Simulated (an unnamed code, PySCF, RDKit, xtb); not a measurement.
# C2H5GeNOSi: ranking a sample of isomers

A sample of isomers of C2H5GeNOSi is drawn. Aim: find which of them has the lowest free energy at 298.15 K, then its properties. The sample is small against all isomers, and the most stable one of this formula need not be in it.

The funnel: GFN2-xTB relaxations, single points with a density functional, relaxations at PBE0-D3(BJ)/def2-SVP, harmonic vibrations (at GFN2-xTB), and a last energy at a higher level. All values are calculated.

### Step 1. Drawing up candidates

Isomers were taken from a list of plausible structures; this is a sample, not all of them. That gives 4 candidates.

```
label                      SMILES     spin
 c105       N#C[SiH2][GeH2][CH]=O  singlet
 c252        N#[C][GeH2][SiH2]C=O  singlet
 c927  N#[C][Ge@@H]([SiH3])[CH]=O  singlet
 c940       N#C[Si@@H]([GeH3])C=O  singlet
```

Candidates are built by distance geometry, with a force field where one applies, in up to four conformers (letters a to d).

### Step 2. First filter: tight binding

All 10 starts are relaxed the same way. One of them, c940b (taken from a list of positional isomers, embedded by distance geometry and UFF), in full:

start.xyz

```xyz
11
c940b
C     -0.691477    -0.419550    -1.145105
C      1.724783     1.058576    -2.119458
Ge     1.370464     0.726711     1.294988
N     -1.343726    -1.345298    -1.394036
O      2.914088     0.941195    -1.773222
Si     0.405275     0.971427    -0.830418
H     -0.382601     2.215221    -0.839839
H      2.177703    -0.595779     1.324347
H      0.210208     0.649200     2.383128
H      2.327080     1.959665     1.568503
H      1.459138     1.173313    -3.146835
```

Run with:

```console
$ xtb start.xyz --gfn 2 --opt
```

The program printed, cut to the lines that bear on the results:

```text
* xtb version 6.7.1
[...]
          :  # basis functions                  41          :
[...]
          :  # electrons                        32          :
[...]
          :  Hamiltonian                  GFN2-xTB          :
[...]
          :  net charge                          0          :
          :  unpaired electrons                  0          :
[...]
   *** convergence criteria satisfied after 14 iterations ***
[...]
   *** GEOMETRY OPTIMIZATION CONVERGED AFTER 13 ITERATIONS ***
[...]
   *** convergence criteria satisfied after 3 iterations ***
[...]
         ::                     SUMMARY                     ::
         :::::::::::::::::::::::::::::::::::::::::::::::::::::
         :: total energy             -17.372892896254 Eh    ::
         :: gradient norm              0.000684583385 Eh/a0 ::
         :: HOMO-LUMO gap              2.389612523973 eV    ::
         ::.................................................::
         :: SCC energy               -17.586102673174 Eh    ::
         :: -> isotropic ES            0.034143893589 Eh    ::
         :: -> anisotropic ES          0.000176260195 Eh    ::
         :: -> anisotropic XC          0.019192335307 Eh    ::
         :: -> dispersion             -0.007903380227 Eh    ::
         :: repulsion energy           0.213209776921 Eh    ::
         :: add. restraining           0.000000000000 Eh    ::
         :: total charge              -0.000000000000 e     ::
         :::::::::::::::::::::::::::::::::::::::::::::::::::::
[...]
        16        2.0000           -0.3971842             -10.8079 (HOMO)
        17                         -0.3093675              -8.4183 (LUMO)
[...]
     #   Z          covCN         q      C6AA      α(0)
     1   6 C        1.789     0.002    31.167     9.023
     2   6 C        2.649     0.097    25.840     8.316
     3  32 Ge       3.753     0.036   171.143    23.483
     4   7 N        0.911    -0.181    24.915     7.219
     5   8 O        0.865    -0.297    19.725     5.955
     6  14 Si       3.612     0.441    99.392    19.138
     7   1 H        0.917    -0.056     4.236     3.219
     8   1 H        0.940    -0.009     3.209     2.801
     9   1 H        0.938    -0.039     3.830     3.060
    10   1 H        0.939    -0.019     3.398     2.882
    11   1 H        0.922     0.024     2.667     2.554
[...]
     #   Z sym  total        # sym  WBO       # sym  WBO       # sym  WBO
 ---------------------------------------------------------------------------
     1   6 C    3.892 --     4 N    2.910     6 Si   0.868
     2   6 C    3.821 --     5 O    1.977    11 H    0.944     6 Si   0.797
     3  32 Ge   3.644 --     9 H    0.880    10 H    0.877     8 H    0.873
                             6 Si   0.776
     4   7 N    3.039 --     1 C    2.910
     5   8 O    2.169 --     2 C    1.977
     6  14 Si   3.581 --     1 C    0.868     7 H    0.863     2 C    0.797
                             3 Ge   0.776
     7   1 H    0.997 --     6 Si   0.863
     8   1 H    1.000 --     3 Ge   0.873
     9   1 H    0.998 --     3 Ge   0.880
    10   1 H    0.997 --     3 Ge   0.877
    11   1 H    0.999 --     2 C    0.944
[...]
molecular dipole:
                 x           y           z       tot (Debye)
 q only:       -0.515       0.744       0.167
   full:       -0.145       1.129       0.074       2.900
molecular quadrupole (traceless):
[...]
          | TOTAL ENERGY              -17.372892896254 Eh   |
          | GRADIENT NORM               0.000684583385 Eh/α |
          | HOMO-LUMO GAP               2.389612523973 eV   |
           -------------------------------------------------
[...]
```

### Step 3. Distinct minima at GFN2-xTB

10 of the 10 relaxations converged; 2 ended on a minimum already found. 8 distinct structures remain:

```
label  start                SMILES after     spin  energy (kcal/mol)
c927b  drawn  N#[C][Ge@@H]([SiH3])[CH]=O  singlet                0.0
c252a  drawn        N#[C][GeH2][SiH2]C=O  singlet                3.0
c105b  drawn       N#C[SiH2][GeH2][CH]=O  singlet                5.2
c252c  drawn        N#[C][GeH2][SiH2]C=O  singlet                5.2
c252b  drawn        N#[C][GeH2][SiH2]C=O  singlet                5.3
c105c  drawn       N#C[SiH2][GeH2][CH]=O  singlet                5.4
c105a  drawn       N#C[SiH2][GeH2][CH]=O  singlet                6.0
c940b  drawn       N#C[Si@@H]([GeH3])C=O  singlet                7.4
```

### Step 4. Single points on the low minima

A choice of the minima (the low ones first, few conformers of a pattern, up to a cap) and the lowest that fell apart get a single point at r2SCAN-D4/def2-SVP on the tight-binding geometry, and one at HF/STO-3G for comparison. The lowest singlets are also tried as triplets at the same geometry (label ending in t). The first, c927b:

input.yaml

```yaml
crystal:
  periodic: [false, false, false]
  atoms:
    - symbol: C
      position_ang: [0.931545, -0.369387, 2.809547]
    - symbol: C
      position_ang: [-0.574109, 0.089699, 0.253617]
    - symbol: Ge
      position_ang: [0.027740, 1.068917, 1.905369]
    - symbol: N
      position_ang: [1.521490, -1.218693, 3.304496]
    - symbol: O
      position_ang: [-0.392045, 0.493470, -0.860920]
    - symbol: Si
      position_ang: [1.410705, 2.971838, 1.641398]
    - symbol: H
      position_ang: [-1.229228, 1.140392, 2.766347]
    - symbol: H
      position_ang: [2.121295, 2.838014, 0.371666]
    - symbol: H
      position_ang: [2.359457, 3.021629, 2.754760]
    - symbol: H
      position_ang: [0.569047, 4.168767, 1.644862]
    - symbol: H
      position_ang: [-1.079255, -0.884850, 0.415755]
basis:
  gaussian:
    orbitals: def2-SVP
scf:
  lower_state_search: "off"
hamiltonian:
  xc: r2scan
  dispersion: d4
output:
  orbitals: {seedname: orbitals}
magnetization:
  spin_polarized: false
```

Run with:

```console
$ dft run input.yaml --threads 2 --pin off --max-ram 5220MiB --events-out events.jsonl --progress --plain --runs-dir runs
```

The program printed, cut to the lines that bear on the results:

```text
Warning: RAYON_NUM_THREADS=2 ignored (pool sized by the plan → 2); use --threads N
Functional definition: r2SCAN
  name "r2SCAN"
[...]
1468 factors; their error is unknown
[...]
mean field -70068.87707738 eV, -2574.9837382029 hartree, gradient 2.4e-6 eV, S^2 0.000000; 0 other end points of the search recorded, 0 dependent functions left out
reference -70068.87708735 eV, -2574.9837385695 hartree; 39, 39 occupied and 92, 92 virtual orbitals, 1468 factors
Total energy: -70068.94612224 eV, -2574.9862755548 hartree
Checks for a lower state left out: stability, starts, cluster_reference, orbital_swaps, neighbouring_geometries, increment
```

Run time: 1.5 s. Hardware: 2 threads of Intel Xeon 6975P-C (Granite Rapids), shared host; peak memory 0.19 GiB.

Relative energies in kcal/mol, each column from its lowest structure that stays in one piece:

```
 label                      SMILES     spin  GFN2-xTB  HF/STO-3G  r2SCAN-D4/def2-SVP
 c105b       N#C[SiH2][GeH2][CH]=O  singlet       5.2        1.5                 0.0
 c105c       N#C[SiH2][GeH2][CH]=O  singlet       5.4        1.3                 0.3
 c940b       N#C[Si@@H]([GeH3])C=O  singlet       7.4        1.6                 1.1
 c927b  N#[C][Ge@@H]([SiH3])[CH]=O  singlet       0.0        4.0                 3.6
 c252c        N#[C][GeH2][SiH2]C=O  singlet       5.2        0.0                 4.4
 c252a        N#[C][GeH2][SiH2]C=O  singlet       3.0        3.2                 4.5
c940bt       N#C[Si@@H]([GeH3])C=O  triplet         –          –                56.7
c105bt       N#C[SiH2][GeH2][CH]=O  triplet         –          –                58.2
```

### Step 5. Third filter: density-functional geometries

4 candidates are relaxed at PBE0-D3(BJ)/def2-SVP (chosen among the lowest in one piece, one conformer a pattern). The first, c105b:

input.yaml

```yaml
crystal:
  periodic: [false, false, false]
  atoms:
    - {symbol: C, position_ang: [-0.950566, -0.556829, -1.224340]}
    - {symbol: C, position_ang: [1.868306, 2.496735, -1.040013]}
    - {symbol: Ge, position_ang: [1.463974, 1.184388, 0.409097]}
    - {symbol: "N", position_ang: [-1.912924, -0.303143, -1.791309]}
    - {symbol: O, position_ang: [2.976742, 2.713410, -1.442498]}
    - {symbol: Si, position_ang: [0.633941, -0.905667, -0.298357]}
    - {symbol: H, position_ang: [1.513182, -1.579568, -1.255512]}
    - {symbol: H, position_ang: [0.256654, -1.785117, 0.809478]}
    - {symbol: H, position_ang: [0.491933, 1.889158, 1.326014]}
    - {symbol: H, position_ang: [2.722962, 1.057103, 1.225200]}
    - {symbol: H, position_ang: [1.000683, 3.026553, -1.486811]}
basis:
  gaussian: {orbitals: def2-SVP}
relax: {f_tol: 0.006}
hamiltonian: {xc: {name: PBE0}, dispersion: d3bj}
scf: {lower_state_search: off}
```

Run with:

```console
$ dft run input.yaml --threads 2 --pin off --max-ram 5220MiB --events-out events.jsonl --progress --plain --runs-dir runs
```

The program printed, cut to the lines that bear on the results:

```text
Warning: RAYON_NUM_THREADS=2 ignored (pool sized by the plan → 2); use --threads N
[...]
Functional definition: PBE0
  name "PBE0"
[...]
1413 factors; integrals over basis functions are off by at most 3.4e-4 eV
[...]
mean field -70056.09935774 eV, -2574.5141656672 hartree, gradient 1.7e-6 eV, S^2 0.000000; 0 other end points of the search recorded, 0 dependent functions left out
[...]
reference -70056.09938467 eV, -2574.5141666568 hartree; 39, 39 occupied and 92, 92 virtual orbitals, 1413 factors
relax step   1: F+E_penalty+E_count = -70056.34823450 eV  Δ(F+E_penalty+E_count) = +0.000e0 eV  max|allowed force component| = 1.726e0 eV/Å  Δτ_max = 0.0000 Å  (17 SCF iters, accepted)
[...]
relax step   7: F+E_penalty+E_count = -70056.45614741 eV  Δ(F+E_penalty+E_count) = -1.862e-3 eV  max|allowed force component| = 1.768e-1 eV/Å  Δτ_max = 0.0193 Å  (24 SCF iters, accepted)
[...]
Atom 2 at     1.474335     1.235166     0.534824 Å, force     0.001813     0.000949     0.000596 eV/Å
Atom 3 at    -1.787067    -0.123954    -1.892956 Å, force    -0.002661     0.002424    -0.002731 eV/Å
Atom 4 at     2.822248     2.443503    -1.631968 Å, force     0.003966     0.000523    -0.001253 eV/Å
Atom 5 at     0.660511    -0.851982    -0.281991 Å, force     0.002162     0.002457     0.000294 eV/Å
Atom 6 at     1.632363    -1.499423    -1.205850 Å, force     0.000372    -0.000726    -0.000280 eV/Å
Atom 7 at     0.242197    -1.796636     0.791164 Å, force    -0.000638    -0.000156     0.000407 eV/Å
Atom 8 at     0.417886     1.849966     1.471206 Å, force     0.001807    -0.001403    -0.001341 eV/Å
Atom 9 at     2.815574     1.040673     1.256593 Å, force    -0.002357     0.000847    -0.001444 eV/Å
Atom 10 at     0.879949     2.983700    -1.453385 Å, force    -0.003516     0.002447    -0.002569 eV/Å
Dipole moment:     0.250602    -0.101429     0.585708 e Å
Checks for a lower state left out: stability, starts, cluster_reference, orbital_swaps, neighbouring_geometries, increment
```

Run time: 53 s. Hardware: 2 threads of Intel Xeon 6975P-C (Granite Rapids), shared host; peak memory 0.33 GiB.

Energy change by step (eV): 0.0000, 0.3826, 0.0084, -0.0780, -0.1029, -0.1061, -0.1079, -0.1087, -0.1112, -0.1129, -0.1141, -0.1144, -0.1138, -0.1147, -0.1149, -0.1150, -0.1151, -0.1151, -0.1152, -0.1148, -0.1152, -0.1152, -0.1152, -0.1152, -0.1152.

After the run. Bond lengths: C2–Ge3 2.007 Å, C1–N4 1.160 Å, C2–O5 1.199 Å, C1–Si6 1.860 Å, Ge3–Si6 2.384 Å, Si6–H7 1.489 Å, Si6–H8 1.490 Å, Ge3–H9 1.540 Å, Ge3–H10 1.535 Å, C2–H11 1.123 Å. Some angles: C2–Ge3–Si6 106.3°, Ge3–C2–O5 121.4°, N4–C1–Si6 176.8°, C1–Si6–Ge3 105.6°, C2–Ge3–H9 110.8°, C2–Ge3–H10 109.0°, Si6–Ge3–H9 108.9°, Si6–Ge3–H10 110.4°, Ge3–C2–H11 117.3°, O5–C2–H11 121.3°.

### Step 6. Ranking at PBE0-D3(BJ)/def2-SVP

```
label     spin  r2SCAN-D4/def2-SVP (kcal/mol)  PBE0-D3(BJ)/def2-SVP, relaxed (kcal/mol)  time
c940b  singlet                            1.1                                       0.0  43 s
c105b  singlet                            0.0                                       1.3  53 s
c252c  singlet                            4.4                                       3.0  96 s
c927b  singlet                            3.6                                       4.1  44 s
```

c940b: Bond lengths: C1–N4 1.161 Å, C2–O5 1.204 Å, C1–Si6 1.858 Å, C2–Si6 1.940 Å, Ge3–Si6 2.378 Å, Si6–H7 1.493 Å, Ge3–H8 1.534 Å, Ge3–H9 1.536 Å, Ge3–H10 1.535 Å, C2–H11 1.124 Å. Some angles: N4–C1–Si6 177.9°, O5–C2–Si6 119.8°, C1–Si6–C2 107.0°, C1–Si6–Ge3 111.9°, C2–Si6–Ge3 107.1°, O5–C2–H11 120.7°, Si6–C2–H11 119.6°, C1–Si6–H7 106.3°, C2–Si6–H7 109.3°, Ge3–Si6–H7 114.9°.

c105b: Bond lengths: C2–Ge3 2.007 Å, C1–N4 1.160 Å, C2–O5 1.199 Å, C1–Si6 1.860 Å, Ge3–Si6 2.384 Å, Si6–H7 1.489 Å, Si6–H8 1.490 Å, Ge3–H9 1.540 Å, Ge3–H10 1.535 Å, C2–H11 1.123 Å. Some angles: C2–Ge3–Si6 106.3°, Ge3–C2–O5 121.4°, N4–C1–Si6 176.8°, C1–Si6–Ge3 105.6°, C2–Ge3–H9 110.8°, C2–Ge3–H10 109.0°, Si6–Ge3–H9 108.9°, Si6–Ge3–H10 110.4°, Ge3–C2–H11 117.3°, O5–C2–H11 121.3°.

c252c: Bond lengths: C1–Ge3 1.932 Å, C1–N4 1.160 Å, C2–O5 1.207 Å, C2–Si6 1.937 Å, Ge3–Si6 2.380 Å, Ge3–H7 1.532 Å, Ge3–H8 1.532 Å, Si6–H9 1.494 Å, Si6–H10 1.494 Å, C2–H11 1.124 Å. Some angles: C1–Ge3–Si6 107.1°, Ge3–C1–N4 177.9°, O5–C2–Si6 119.4°, C2–Si6–Ge3 101.1°, C1–Ge3–H7 106.1°, C1–Ge3–H8 106.1°, Si6–Ge3–H7 112.7°, Si6–Ge3–H8 112.7°, O5–C2–H11 119.9°, Si6–C2–H11 120.7°.

c927b: Bond lengths: C1–Ge3 1.929 Å, C2–Ge3 2.010 Å, C1–N4 1.160 Å, C2–O5 1.199 Å, Ge3–Si6 2.381 Å, Ge3–H7 1.538 Å, Si6–H8 1.490 Å, Si6–H9 1.491 Å, Si6–H10 1.491 Å, C2–H11 1.123 Å. Some angles: C1–Ge3–C2 106.4°, C1–Ge3–Si6 110.8°, C2–Ge3–Si6 108.3°, Ge3–C1–N4 177.7°, Ge3–C2–O5 119.8°, C1–Ge3–H7 105.6°, C2–Ge3–H7 109.7°, Si6–Ge3–H7 115.6°, Ge3–C2–H11 118.7°, O5–C2–H11 121.5°.

### Step 7. Vibrations and thermal terms

The lowest few in one piece go on as finalists. In this search the thermal terms come from GFN2-xTB at its own nearest minimum. The first, c940b:

start.xyz

```xyz
11
c940b
C     -0.778195    -0.373394    -1.212154
C      1.796153     1.013573    -2.093291
Ge     1.383839     0.703764     1.350287
N     -1.462894    -1.270176    -1.483787
O      2.936508     1.170613    -1.739912
Si     0.370676     1.020528    -0.777716
H     -0.423056     2.277052    -0.916166
H      2.259830    -0.554320     1.286108
H      0.298015     0.537748     2.424386
H      2.243004     1.936610     1.664108
H      1.547056     0.872684    -3.179810
```

Run with:

```console
$ xtb start.xyz --gfn 2 --ohess tight
```

The program printed, cut to the lines that bear on the results:

```text
* xtb version 6.7.1
[...]
          :  # basis functions                  41          :
[...]
          :  # electrons                        32          :
[...]
          :  Hamiltonian                  GFN2-xTB          :
[...]
          :  net charge                          0          :
          :  unpaired electrons                  0          :
[...]
   *** convergence criteria satisfied after 13 iterations ***
[...]
   *** GEOMETRY OPTIMIZATION CONVERGED AFTER 36 ITERATIONS ***
[...]
   *** convergence criteria satisfied after 3 iterations ***
[...]
         ::                     SUMMARY                     ::
         :::::::::::::::::::::::::::::::::::::::::::::::::::::
         :: total energy             -17.372891284166 Eh    ::
         :: gradient norm              0.000128589224 Eh/a0 ::
         :: HOMO-LUMO gap              2.389983260094 eV    ::
         ::.................................................::
         :: SCC energy               -17.586092694525 Eh    ::
         :: -> isotropic ES            0.034159465067 Eh    ::
         :: -> anisotropic ES          0.000160362177 Eh    ::
         :: -> anisotropic XC          0.019180666066 Eh    ::
         :: -> dispersion             -0.007896881046 Eh    ::
         :: repulsion energy           0.213201410359 Eh    ::
         :: add. restraining           0.000000000000 Eh    ::
         :: total charge              -0.000000000000 e     ::
         :::::::::::::::::::::::::::::::::::::::::::::::::::::
[...]
        16        2.0000           -0.3972299             -10.8092 (HOMO)
        17                         -0.3093996              -8.4192 (LUMO)
[...]
molecular dipole:
                 x           y           z       tot (Debye)
 q only:       -0.529       0.715       0.172
   full:       -0.168       1.107       0.070       2.852
molecular quadrupole (traceless):
[...]
          | TOTAL ENERGY              -17.372891284176 Eh   |
          | TOTAL ENTHALPY            -17.305632758884 Eh   |
          | TOTAL FREE ENERGY         -17.351675985744 Eh   |
          | GRADIENT NORM               0.000128347628 Eh/α |
[...]
```

### Step 8. Thermal terms of the finalists

As xtb prints them, at 298.15 K, with its own treatment of low modes:

```
label                      SMILES     spin  lowest mode (cm⁻¹)  zero-point (kcal/mol)  G − E (kcal/mol)
c940b       N#C[Si@@H]([GeH3])C=O  singlet                  59                   35.6              13.3
c105b       N#C[SiH2][GeH2][CH]=O  singlet                  14                   35.1              12.6
c252c        N#[C][GeH2][SiH2]C=O  singlet                  39                   35.6              13.7
c927b  N#[C][Ge@@H]([SiH3])[CH]=O  singlet                 25i                   34.9              12.8
```

c927b keeps an imaginary mode, a small one that points to a nearly free motion; the harmonic terms are rough for it.

### Step 9. The final energy

Single points at CCSD(T)/def2-SVP + MP2/def2-TZVPP - MP2/def2-SVP on the refined geometries decide the order.

c940b, CCSD(T)/def2-SVP:

input.yaml

```yaml
crystal:
  periodic: [false, false, false]
  atoms:
    - {symbol: C, position_ang: [-0.778195, -0.373394, -1.212154]}
    - {symbol: C, position_ang: [1.796153, 1.013573, -2.093291]}
    - {symbol: Ge, position_ang: [1.383839, 0.703764, 1.350287]}
    - {symbol: "N", position_ang: [-1.462894, -1.270176, -1.483787]}
    - {symbol: O, position_ang: [2.936508, 1.170613, -1.739912]}
    - {symbol: Si, position_ang: [0.370676, 1.020528, -0.777716]}
    - {symbol: H, position_ang: [-0.423056, 2.277052, -0.916166]}
    - {symbol: H, position_ang: [2.259830, -0.554320, 1.286108]}
    - {symbol: H, position_ang: [0.298015, 0.537748, 2.424386]}
    - {symbol: H, position_ang: [2.243004, 1.936610, 1.664108]}
    - {symbol: H, position_ang: [1.547056, 0.872684, -3.179810]}
basis:
  gaussian:
    orbitals: def2-SVP
correlation:
  method: ccsd_t
  frozen_orbitals: {O: 1, H: 0, Ge: 9, "N": 1, C: 1, Si: 5}
```

Run with:

```console
$ dft run input.yaml --threads 2 --pin off --max-ram 5220MiB --events-out events.jsonl --progress --plain --runs-dir runs
```

The program printed, cut to the lines that bear on the results:

```text
Warning: RAYON_NUM_THREADS=2 ignored (pool sized by the plan → 2); use --threads N
Functional definition: HF
  name "HF"
[...]
1298 factors; integrals over basis functions are off by at most 1.4e-3 eV
[...]
mean field -69979.95797750 eV, -2571.7160215539 hartree, gradient 1.3e-6 eV, S^2 0.000000; 0 other end points of the search recorded, 0 dependent functions left out
18 core orbitals not correlated: weight in the atoms' cores, before any rotation towards them, 1.000 or more for the frozen orbitals, at most 0.000 for the correlated occupied ones
reference -69979.95797750 eV, -2571.7160215539 hartree; 21, 21 occupied and 92, 92 virtual orbitals, 1298 factors
second order -24.80381025 eV of doubles, -0.00000000 eV of singles
cycle   1  -24.70331622 eV  change    1.0e-1 eV  update   1.4e-1
[...]
cycle  10  -25.81396841 eV  change    2.8e-6 eV  update   3.6e-5
perturbative correction -0.94387293 eV, -0.0346866904 hartree
Total energy: -70006.71581884 eV, -2572.6993540862 hartree
```

Run time: 11 s. Hardware: 2 threads of Intel Xeon 6975P-C (Granite Rapids), shared host; peak memory 0.86 GiB.

(Continued in part 2 of 2.)
